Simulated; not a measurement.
# Shell filling in a hard-walled sphere of radius 4.32 bohr*, N = 1 to 13

Aim: add electrons one at a time to a hard-walled sphere of radius 4.32 bohr*, try the lowest free levels for each, keep the configuration of least energy, and see where shells close.

Program: a radial solver, version 2. Model: non-relativistic spin-polarised Kohn-Sham, LDA (Slater exchange, Perdew-Wang correlation), spherically averaged shells. All values are calculated.

**1. The system**

```
well                     : a hard-walled sphere of radius 4.32 bohr*
functional               : LDA (Slater exchange, Perdew-Wang correlation)
levels                   : named by radial order: 1s, 1p, 1d, 2s, 1f and so on
units                    : effective atomic units, hartree* and bohr*
configuration carried in : none
```

Each count now gets its runs.

**2. Electron number 1**

Trying: add 1s up. Settings of this run:

```ini
kind = hard wall
xc = PW
radius = 4.32  # bohr
z = 0  # e
electrons = 1
background = 0  # e
configuration = 1s(up 1, down 0)
```

Run with:

```console
python run_model.py task.json out
```

task.json names the series; the program runs every candidate in turn, and a move starts from the lowest state found so far. In the records, mag is the spin moment and err the last SCF error; their hartree and bohr are effective units.

The program writes no log. Results of the run, from its result record (rounded, main fields):

```text
status: converged
energy_total [hartree]: 0.273080471
energy_kinetic [hartree]: 0.2647685
energy_external [hartree]: 0.0
energy_hartree [hartree]: 0.2038968
energy_xc [hartree]: -0.1955848
energy_background [hartree]: 0.0
orbitals [level, occupation, hartree, mean radius in bohr]:
  - ["1s up", 1, 0.415059, 2.18964]
r2_mean [bohr^2]: 5.396906
mag [bohr magneton]: 1
err: 7.2e-10
```

Lowest: 1s(up 1, down 0).

**3. Electron number 2**

Trying: add 1s down. Settings of this run:

```ini
kind = hard wall
xc = PW
radius = 4.32  # bohr
z = 0  # e
electrons = 2
background = 0  # e
configuration = 1s2
```

The program writes no log. Results of the run, from its result record (rounded, main fields):

```text
status: converged
energy_total [hartree]: 0.902332021
energy_kinetic [hartree]: 0.5440811
energy_external [hartree]: 0.0
energy_hartree [hartree]: 0.7725792
energy_xc [hartree]: -0.4143283
energy_background [hartree]: 0.0
orbitals [level, occupation, hartree, mean radius in bohr]:
  - ["1s up", 1, 0.77499, 2.31166]
  - ["1s down", 1, 0.77499, 2.31166]
r2_mean [bohr^2]: 5.937728
mag [bohr magneton]: 0
err: 4.7e-11
alpha [bohr^3]: 19.77387
```

Trying: add 1p up. Changed: configuration = 1s(up 1, down 0) 1p(up 1, down 0).

Result:

```text
status: converged
energy_total [hartree]: 1.09451451
energy_kinetic [hartree]: 0.8134724
energy_external [hartree]: 0.0
energy_hartree [hartree]: 0.7297505
energy_xc [hartree]: -0.4487084
energy_background [hartree]: 0.0
orbitals [level, occupation, hartree, mean radius in bohr]:
  - ["1s up", 1, 0.718437, 2.28952]
  - ["1p up", 1, 0.963498, 2.61999]
r2_mean [bohr^2]: 6.570619
mag [bohr magneton]: 2
err: 1.1e-09
```

| candidate | configuration | above the lowest (hartree*) |
| --- | --- | --- |
| add 1s down | 1s2 | lowest |
| add 1p up | 1s(up 1, down 0) 1p(up 1, down 0) | 0.192 |

The series goes on from 1s2.

From the same record, its empty bound levels (hartree) and its density (bohr, e/bohr³):

```text
empty: [["1p up", 1.0151], ["1d up", 1.3428], ["2s up", 1.5859], ["1p down", 1.0151], ["1d down", 1.3428], ["2s down", 1.5859]]
r: [0.09747, 0.3138, 0.5301, 0.7464, 0.9627, 1.179, 1.395, 1.612, 1.828, 2.044, 2.261, 2.477, 2.693, 2.91, 3.126, 3.342, 3.559, 3.775, 3.991, 4.208]
n: [0.02515, 0.02501, 0.02474, 0.02429, 0.02365, 0.02279, 0.02168, 0.0203, 0.01865, 0.01674, 0.0146, 0.01231, 0.009972, 0.007668, 0.005539, 0.00368, 0.002168, 0.001062, 0.000363, 3.918e-05]
```

**4. 3 electrons**

Trying: add 1p up. Settings of this run:

```ini
kind = hard wall
xc = PW
radius = 4.32  # bohr
z = 0  # e
electrons = 3
background = 0  # e
configuration = 1s2 1p(up 1, down 0)
```

The program writes no log. Results of the run, from its result record (rounded, main fields):

```text
status: converged
energy_total [hartree]: 2.05570408
energy_kinetic [hartree]: 1.113011
energy_external [hartree]: 0.0
energy_hartree [hartree]: 1.622386
energy_xc [hartree]: -0.6796932
energy_background [hartree]: 0.0
orbitals [level, occupation, hartree, mean radius in bohr]:
  - ["1s up", 1, 1.07146, 2.39107]
  - ["1p up", 1, 1.29461, 2.67906]
  - ["1s down", 1, 1.10556, 2.38179]
r2_mean [bohr^2]: 6.721962
mag [bohr magneton]: 1
err: 1.2e-09
```

Trying: add 1d up. Changed: configuration = 1s2 1d(up 1, down 0).

Result:

```text
status: converged
energy_total [hartree]: 2.37172036
energy_kinetic [hartree]: 1.455658
energy_external [hartree]: 0.0
energy_hartree [hartree]: 1.585208
energy_xc [hartree]: -0.6691457
energy_background [hartree]: 0.0
orbitals [level, occupation, hartree, mean radius in bohr]:
  - ["1s up", 1, 1.06131, 2.38982]
  - ["1d up", 1, 1.6006, 2.87165]
  - ["1s down", 1, 1.09174, 2.36525]
r2_mean [bohr^2]: 7.023162
mag [bohr magneton]: 1
err: 1.2e-09
```

| candidate | configuration | above the lowest (hartree*) |
| --- | --- | --- |
| add 1p up | 1s2 1p(up 1, down 0) | lowest |
| add 1d up | 1s2 1d(up 1, down 0) | 0.316 |

Lowest: 1s2 1p(up 1, down 0).

**5. 4 electrons**

Trying: add 1p up. Settings of this run:

```ini
kind = hard wall
xc = PW
radius = 4.32  # bohr
z = 0  # e
electrons = 4
background = 0  # e
configuration = 1s2 1p(up 2, down 0)
```

The program writes no log. Results of the run, from its result record (rounded, main fields):

```text
status: converged
energy_total [hartree]: 3.49473689
energy_kinetic [hartree]: 1.698453
energy_external [hartree]: 0.0
energy_hartree [hartree]: 2.782581
energy_xc [hartree]: -0.9862966
energy_background [hartree]: 0.0
orbitals [level, occupation, hartree, mean radius in bohr]:
  - ["1s up", 1, 1.374, 2.45579]
  - ["1p up", 2, 1.58429, 2.71711]
  - ["1s down", 1, 1.43259, 2.44323]
r2_mean [bohr^2]: 7.188695
mag [bohr magneton]: 2
err: 7.8e-10
```

Trying: add 1p down. Changed: configuration = 1s2 1p(up 1, down 1).

Result:

```text
status: converged
energy_total [hartree]: 3.52476875
energy_kinetic [hartree]: 1.699441
energy_external [hartree]: 0.0
energy_hartree [hartree]: 2.781107
energy_xc [hartree]: -0.9557789
energy_background [hartree]: 0.0
orbitals [level, occupation, hartree, mean radius in bohr]:
  - ["1s up", 1, 1.39857, 2.4514]
  - ["1p up", 1, 1.60981, 2.71807]
  - ["1s down", 1, 1.39857, 2.4514]
  - ["1p down", 1, 1.60981, 2.71807]
r2_mean [bohr^2]: 7.196156
mag [bohr magneton]: 0
err: 1.7e-10
```

Trying: add 1d up. Changed: configuration = 1s2 1p(up 1, down 0) 1d(up 1, down 0).

Result:

```text
status: converged
energy_total [hartree]: 3.80155709
energy_kinetic [hartree]: 2.037413
energy_external [hartree]: 0.0
energy_hartree [hartree]: 2.741494
energy_xc [hartree]: -0.9773503
energy_background [hartree]: 0.0
orbitals [level, occupation, hartree, mean radius in bohr]:
  - ["1s up", 1, 1.36473, 2.45246]
  - ["1p up", 1, 1.57569, 2.71645]
  - ["1d up", 1, 1.88259, 2.89542]
  - ["1s down", 1, 1.42061, 2.42821]
r2_mean [bohr^2]: 7.396247
mag [bohr magneton]: 2
err: 9.5e-10
```

Trying: move 1p up to 1p down: the same state as a run above.

| candidate | configuration | above the lowest (hartree*) |
| --- | --- | --- |
| add 1p up | 1s2 1p(up 2, down 0) | lowest |
| add 1p down | 1s2 1p(up 1, down 1) | 0.0300 |
| add 1d up | 1s2 1p(up 1, down 0) 1d(up 1, down 0) | 0.307 |
| move 1p up to 1p down | 1s2 1p(up 1, down 1) | 0.0300 |

The series goes on from 1s2 1p(up 2, down 0).

From the same record, its empty bound levels (hartree) and its density (bohr, e/bohr³):

```text
empty: [["1d up", 1.891], ["2s up", 2.2074], ["1f up", 2.28], ["1p down", 1.6455], ["1d down", 1.9521], ["2s down", 2.2475], ["1f down", 2.3398]]
r: [0.1072, 0.3231, 0.5389, 0.7547, 0.9705, 1.186, 1.402, 1.618, 1.834, 2.05, 2.265, 2.481, 2.697, 2.913, 3.129, 3.345, 3.56, 3.776, 3.992, 4.208]
n: [0.01704, 0.0175, 0.01841, 0.0197, 0.02128, 0.02304, 0.02481, 0.02638, 0.02751, 0.02795, 0.02748, 0.02595, 0.02333, 0.01976, 0.01554, 0.0111, 0.006966, 0.003572, 0.001257, 0.0001387]
```

**6. Electron number 5**

Trying: add 1p up. Settings of this run:

```ini
kind = hard wall
xc = PW
radius = 4.32  # bohr
z = 0  # e
electrons = 5
background = 0  # e
configuration = 1s2 1p(up 3, down 0)
```

The program writes no log. Results of the run, from its result record (rounded, main fields):

```text
status: converged
energy_total [hartree]: 5.22523245
energy_kinetic [hartree]: 2.30248
energy_external [hartree]: 0.0
energy_hartree [hartree]: 4.246084
energy_xc [hartree]: -1.323332
energy_background [hartree]: 0.0
orbitals [level, occupation, hartree, mean radius in bohr]:
  - ["1s up", 1, 1.6772, 2.5122]
  - ["1p up", 3, 1.87694, 2.75129]
  - ["1s down", 1, 1.75517, 2.49826]
r2_mean [bohr^2]: 7.524791
mag [bohr magneton]: 3
err: 9.5e-10
```

Trying: add 1p down. Changed: configuration = 1s2 1p(up 2, down 1).

Result:

```text
status: converged
energy_total [hartree]: 5.27794717
energy_kinetic [hartree]: 2.304246
energy_external [hartree]: 0.0
energy_hartree [hartree]: 4.243588
energy_xc [hartree]: -1.269886
energy_background [hartree]: 0.0
orbitals [level, occupation, hartree, mean radius in bohr]:
  - ["1s up", 1, 1.69692, 2.50946]
  - ["1p up", 2, 1.89724, 2.75219]
  - ["1s down", 1, 1.72177, 2.50546]
  - ["1p down", 1, 1.92293, 2.75307]
r2_mean [bohr^2]: 7.533522
mag [bohr magneton]: 1
err: 7.3e-10
```

Trying: add 1d up. Changed: configuration = 1s2 1p(up 2, down 0) 1d(up 1, down 0).

Result:

```text
status: converged
energy_total [hartree]: 5.52395369
energy_kinetic [hartree]: 2.637512
energy_external [hartree]: 0.0
energy_hartree [hartree]: 4.20216
energy_xc [hartree]: -1.315718
energy_background [hartree]: 0.0
orbitals [level, occupation, hartree, mean radius in bohr]:
  - ["1s up", 1, 1.66879, 2.50809]
  - ["1p up", 2, 1.8693, 2.74979]
  - ["1d up", 1, 2.1682, 2.91798]
  - ["1s down", 1, 1.74471, 2.48483]
r2_mean [bohr^2]: 7.678169
mag [bohr magneton]: 3
err: 1.1e-09
```

Trying: move 1p up to 1p down: the same state as a run above.

| candidate | configuration | above the lowest (hartree*) |
| --- | --- | --- |
| add 1p up | 1s2 1p(up 3, down 0) | lowest |
| add 1p down | 1s2 1p(up 2, down 1) | 0.0527 |
| add 1d up | 1s2 1p(up 2, down 0) 1d(up 1, down 0) | 0.299 |
| move 1p up to 1p down | 1s2 1p(up 2, down 1) | 0.0527 |

Lowest: 1s2 1p(up 3, down 0).

**7. 6 electrons**

Trying: add 1p down. Settings of this run:

```ini
kind = hard wall
xc = PW
radius = 4.32  # bohr
z = 0  # e
electrons = 6
background = 0  # e
configuration = 1s2 1p(up 3, down 1)
```

The program writes no log. Results of the run, from its result record (rounded, main fields):

```text
status: converged
energy_total [hartree]: 7.32006376
energy_kinetic [hartree]: 2.92889
energy_external [hartree]: 0.0
energy_hartree [hartree]: 6.00419
energy_xc [hartree]: -1.613016
energy_background [hartree]: 0.0
orbitals [level, occupation, hartree, mean radius in bohr]:
  - ["1s up", 1, 1.99602, 2.56064]
  - ["1p up", 3, 2.18721, 2.78324]
  - ["1s down", 1, 2.04107, 2.55427]
  - ["1p down", 1, 2.23358, 2.78479]
r2_mean [bohr^2]: 7.799789
mag [bohr magneton]: 2
err: 8.6e-10
```

Trying: add 1d up. Changed: configuration = 1s2 1p(up 3, down 0) 1d(up 1, down 0).

Result:

```text
status: converged
energy_total [hartree]: 7.54030205
energy_kinetic [hartree]: 3.257505
energy_external [hartree]: 0.0
energy_hartree [hartree]: 5.961493
energy_xc [hartree]: -1.678696
energy_background [hartree]: 0.0
orbitals [level, occupation, hartree, mean radius in bohr]:
  - ["1s up", 1, 1.97181, 2.55825]
  - ["1p up", 3, 2.16337, 2.78061]
  - ["1d up", 1, 2.45508, 2.93923]
  - ["1s down", 1, 2.06436, 2.53594]
r2_mean [bohr^2]: 7.910053
mag [bohr magneton]: 4
err: 1.4e-09
```

Trying: add 1d down. Changed: configuration = 1s2 1p(up 3, down 0) 1d(up 0, down 1).

Result:

```text
status: converged
energy_total [hartree]: 7.61081004
energy_kinetic [hartree]: 3.258825
energy_external [hartree]: 0.0
energy_hartree [hartree]: 5.959495
energy_xc [hartree]: -1.60751
energy_background [hartree]: 0.0
orbitals [level, occupation, hartree, mean radius in bohr]:
  - ["1s up", 1, 1.98704, 2.549]
  - ["1p up", 3, 2.18031, 2.77713]
  - ["1s down", 1, 2.03448, 2.55457]
  - ["1d down", 1, 2.51758, 2.94606]
r2_mean [bohr^2]: 7.915415
mag [bohr magneton]: 2
err: 1.1e-09
```

Trying: move 1p up to 1p down. Changed: configuration = 1s2 1p(up 2, down 2).

Result:

```text
status: converged
energy_total [hartree]: 7.34302323
energy_kinetic [hartree]: 2.929638
energy_external [hartree]: 0.0
energy_hartree [hartree]: 6.003155
energy_xc [hartree]: -1.58977
energy_background [hartree]: 0.0
orbitals [level, occupation, hartree, mean radius in bohr]:
  - ["1s up", 1, 2.01617, 2.55804]
  - ["1p up", 2, 2.20791, 2.78404]
  - ["1s down", 1, 2.01617, 2.55804]
  - ["1p down", 2, 2.20791, 2.78404]
r2_mean [bohr^2]: 7.802435
mag [bohr magneton]: 0
err: 3.4e-10
```

| candidate | configuration | above the lowest (hartree*) |
| --- | --- | --- |
| add 1p down | 1s2 1p(up 3, down 1) | lowest |
| add 1d up | 1s2 1p(up 3, down 0) 1d(up 1, down 0) | 0.220 |
| add 1d down | 1s2 1p(up 3, down 0) 1d(up 0, down 1) | 0.291 |
| move 1p up to 1p down | 1s2 1p(up 2, down 2) | 0.0230 |

The series goes on from 1s2 1p(up 3, down 1).

From the same record, its empty bound levels (hartree) and its density (bohr, e/bohr³):

```text
empty: [["1d up", 2.4783], ["2s up", 2.8468], ["1f up", 2.8544], ["1d down", 2.5244], ["2s down", 2.8781], ["1f down", 2.8996]]
r: [0.1117, 0.3273, 0.5429, 0.7585, 0.9741, 1.19, 1.405, 1.621, 1.836, 2.052, 2.268, 2.483, 2.699, 2.914, 3.13, 3.346, 3.561, 3.777, 3.992, 4.208]
n: [0.01215, 0.01291, 0.01441, 0.0166, 0.01941, 0.02275, 0.0264, 0.03013, 0.03359, 0.03636, 0.03798, 0.03799, 0.03609, 0.0322, 0.02655, 0.01978, 0.01287, 0.006783, 0.002445, 0.0002728]
```

**8. N = 7**

Trying: add 1p down. Settings of this run:

```ini
kind = hard wall
xc = PW
radius = 4.32  # bohr
z = 0  # e
electrons = 7
background = 0  # e
configuration = 1s2 1p(up 3, down 2)
```

The program writes no log. Results of the run, from its result record (rounded, main fields):

```text
status: converged
energy_total [hartree]: 9.69459123
energy_kinetic [hartree]: 3.575677
energy_external [hartree]: 0.0
energy_hartree [hartree]: 8.056644
energy_xc [hartree]: -1.93773
energy_background [hartree]: 0.0
orbitals [level, occupation, hartree, mean radius in bohr]:
  - ["1s up", 1, 2.31168, 2.60469]
  - ["1p up", 3, 2.49545, 2.81245]
  - ["1s down", 1, 2.33188, 2.60224]
  - ["1p down", 2, 2.51616, 2.81316]
r2_mean [bohr^2]: 8.026117
mag [bohr magneton]: 1
err: 1.3e-09
```

Trying: add 1d up. Changed: configuration = 1s2 1p(up 3, down 1) 1d(up 1, down 0).

Result:

```text
status: converged
energy_total [hartree]: 9.9374266
energy_kinetic [hartree]: 3.901013
energy_external [hartree]: 0.0
energy_hartree [hartree]: 8.011392
energy_xc [hartree]: -1.974979
energy_background [hartree]: 0.0
orbitals [level, occupation, hartree, mean radius in bohr]:
  - ["1s up", 1, 2.28775, 2.60309]
  - ["1p up", 3, 2.47173, 2.81027]
  - ["1d up", 1, 2.75675, 2.96062]
  - ["1s down", 1, 2.34857, 2.58791]
  - ["1p down", 1, 2.53541, 2.80821]
r2_mean [bohr^2]: 8.116829
mag [bohr magneton]: 3
err: 8.9e-10
```

Trying: add 1d down. Changed: configuration = 1s2 1p(up 3, down 1) 1d(up 0, down 1).

Result:

```text
status: converged
energy_total [hartree]: 9.97904872
energy_kinetic [hartree]: 3.901697
energy_external [hartree]: 0.0
energy_hartree [hartree]: 8.010334
energy_xc [hartree]: -1.932982
energy_background [hartree]: 0.0
orbitals [level, occupation, hartree, mean radius in bohr]:
  - ["1s up", 1, 2.30366, 2.59422]
  - ["1p up", 3, 2.48924, 2.80689]
  - ["1s down", 1, 2.32565, 2.60091]
  - ["1p down", 1, 2.51017, 2.81304]
  - ["1d down", 1, 2.79464, 2.96431]
r2_mean [bohr^2]: 8.118967
mag [bohr magneton]: 1
err: 1.1e-09
```

| candidate | configuration | above the lowest (hartree*) |
| --- | --- | --- |
| add 1p down | 1s2 1p(up 3, down 2) | lowest |
| add 1d up | 1s2 1p(up 3, down 1) 1d(up 1, down 0) | 0.243 |
| add 1d down | 1s2 1p(up 3, down 1) 1d(up 0, down 1) | 0.284 |

The series goes on from 1s2 1p(up 3, down 2).

**9. 8 electrons**

Trying: add 1p down. Settings of this run:

```ini
kind = hard wall
xc = PW
radius = 4.32  # bohr
z = 0  # e
electrons = 8
background = 0  # e
configuration = 1s2 1p6
```

The program writes no log. Results of the run, from its result record (rounded, main fields):

```text
status: converged
energy_total [hartree]: 12.3532453
energy_kinetic [hartree]: 4.243596
energy_external [hartree]: 0.0
energy_hartree [hartree]: 10.39956
energy_xc [hartree]: -2.289914
energy_background [hartree]: 0.0
orbitals [level, occupation, hartree, mean radius in bohr]:
  - ["1s up", 1, 2.62415, 2.645]
  - ["1p up", 3, 2.8014, 2.83934]
  - ["1s down", 1, 2.62415, 2.645]
  - ["1p down", 3, 2.8014, 2.83934]
r2_mean [bohr^2]: 8.220698
mag [bohr magneton]: 0
err: 8.8e-10
alpha [bohr^3]: 31.42162
```

Trying: add 1d up. Changed: configuration = 1s2 1p(up 3, down 2) 1d(up 1, down 0).

Result:

```text
status: converged
energy_total [hartree]: 12.6130462
energy_kinetic [hartree]: 4.565462
energy_external [hartree]: 0.0
energy_hartree [hartree]: 10.35254
energy_xc [hartree]: -2.304958
energy_background [hartree]: 0.0
orbitals [level, occupation, hartree, mean radius in bohr]:
  - ["1s up", 1, 2.60085, 2.64393]
  - ["1p up", 3, 2.77822, 2.8375]
  - ["1d up", 1, 3.05724, 2.98041]
  - ["1s down", 1, 2.63715, 2.63308]
  - ["1p down", 2, 2.81646, 2.83486]
r2_mean [bohr^2]: 8.296319
mag [bohr magneton]: 2
err: 1.5e-09
```

Trying: add 1d down. Changed: configuration = 1s2 1p(up 3, down 2) 1d(up 0, down 1).

Result:

```text
status: converged
energy_total [hartree]: 12.6319814
energy_kinetic [hartree]: 4.565737
energy_external [hartree]: 0.0
energy_hartree [hartree]: 10.3521
energy_xc [hartree]: -2.285858
energy_background [hartree]: 0.0
orbitals [level, occupation, hartree, mean radius in bohr]:
  - ["1s up", 1, 2.61696, 2.63558]
  - ["1p up", 3, 2.79578, 2.83428]
  - ["1s down", 1, 2.61833, 2.64292]
  - ["1p down", 2, 2.79594, 2.8386]
  - ["1d down", 1, 3.07475, 2.98195]
r2_mean [bohr^2]: 8.297007
mag [bohr magneton]: 0
err: 5.9e-11
```

| candidate | configuration | above the lowest (hartree*) |
| --- | --- | --- |
| add 1p down | 1s2 1p6 | lowest |
| add 1d up | 1s2 1p(up 3, down 2) 1d(up 1, down 0) | 0.260 |
| add 1d down | 1s2 1p(up 3, down 2) 1d(up 0, down 1) | 0.279 |

The series goes on from 1s2 1p6.

From the same record, its empty bound levels (hartree) and its density (bohr, e/bohr³):

```text
empty: [["1d up", 3.0801], ["2s up", 3.4904], ["1f up", 3.4452], ["1d down", 3.0801], ["2s down", 3.4904], ["1f down", 3.4452]]
r: [0.1147, 0.3301, 0.5456, 0.761, 0.9764, 1.192, 1.407, 1.623, 1.838, 2.054, 2.269, 2.484, 2.7, 2.915, 3.131, 3.346, 3.562, 3.777, 3.993, 4.208]
n: [0.009016, 0.00992, 0.0117, 0.01435, 0.01786, 0.02215, 0.02707, 0.03243, 0.03782, 0.04277, 0.0466, 0.0486, 0.04809, 0.04463, 0.03819, 0.02948, 0.01971, 0.01067, 0.003888, 0.0004407]
```

**10. N = 9**

Trying: add 1d up. Settings of this run:

```ini
kind = hard wall
xc = PW
radius = 4.32  # bohr
z = 0  # e
electrons = 9
background = 0  # e
configuration = 1s2 1p6 1d(up 1, down 0)
```

The program writes no log. Results of the run, from its result record (rounded, main fields):

```text
status: converged
energy_total [hartree]: 15.5711932
energy_kinetic [hartree]: 5.251417
energy_external [hartree]: 0.0
energy_hartree [hartree]: 12.98155
energy_xc [hartree]: -2.661777
energy_background [hartree]: 0.0
orbitals [level, occupation, hartree, mean radius in bohr]:
  - ["1s up", 1, 2.91103, 2.68139]
  - ["1p up", 3, 3.08255, 2.86267]
  - ["1d up", 1, 3.35616, 2.99882]
  - ["1s down", 1, 2.92726, 2.6735]
  - ["1p down", 3, 3.1001, 2.85959]
r2_mean [bohr^2]: 8.4565
mag [bohr magneton]: 1
err: 9.3e-11
```

Trying: add 1f up. Changed: configuration = 1s2 1p6 1f(up 1, down 0).

Result:

```text
status: converged
energy_total [hartree]: 15.9319993
energy_kinetic [hartree]: 5.649827
energy_external [hartree]: 0.0
energy_hartree [hartree]: 12.93884
energy_xc [hartree]: -2.656668
energy_background [hartree]: 0.0
orbitals [level, occupation, hartree, mean radius in bohr]:
  - ["1s up", 1, 2.90639, 2.67932]
  - ["1p up", 3, 3.07826, 2.86199]
  - ["1f up", 1, 3.71287, 3.10578]
  - ["1s down", 1, 2.92164, 2.66741]
  - ["1p down", 3, 3.09546, 2.85609]
r2_mean [bohr^2]: 8.511751
mag [bohr magneton]: 1
err: 8.6e-11
```

| candidate | configuration | above the lowest (hartree*) |
| --- | --- | --- |
| add 1d up | 1s2 1p6 1d(up 1, down 0) | lowest |
| add 1f up | 1s2 1p6 1f(up 1, down 0) | 0.361 |

Kept: 1s2 1p6 1d(up 1, down 0).

(Part 1 of 2 ends here.)
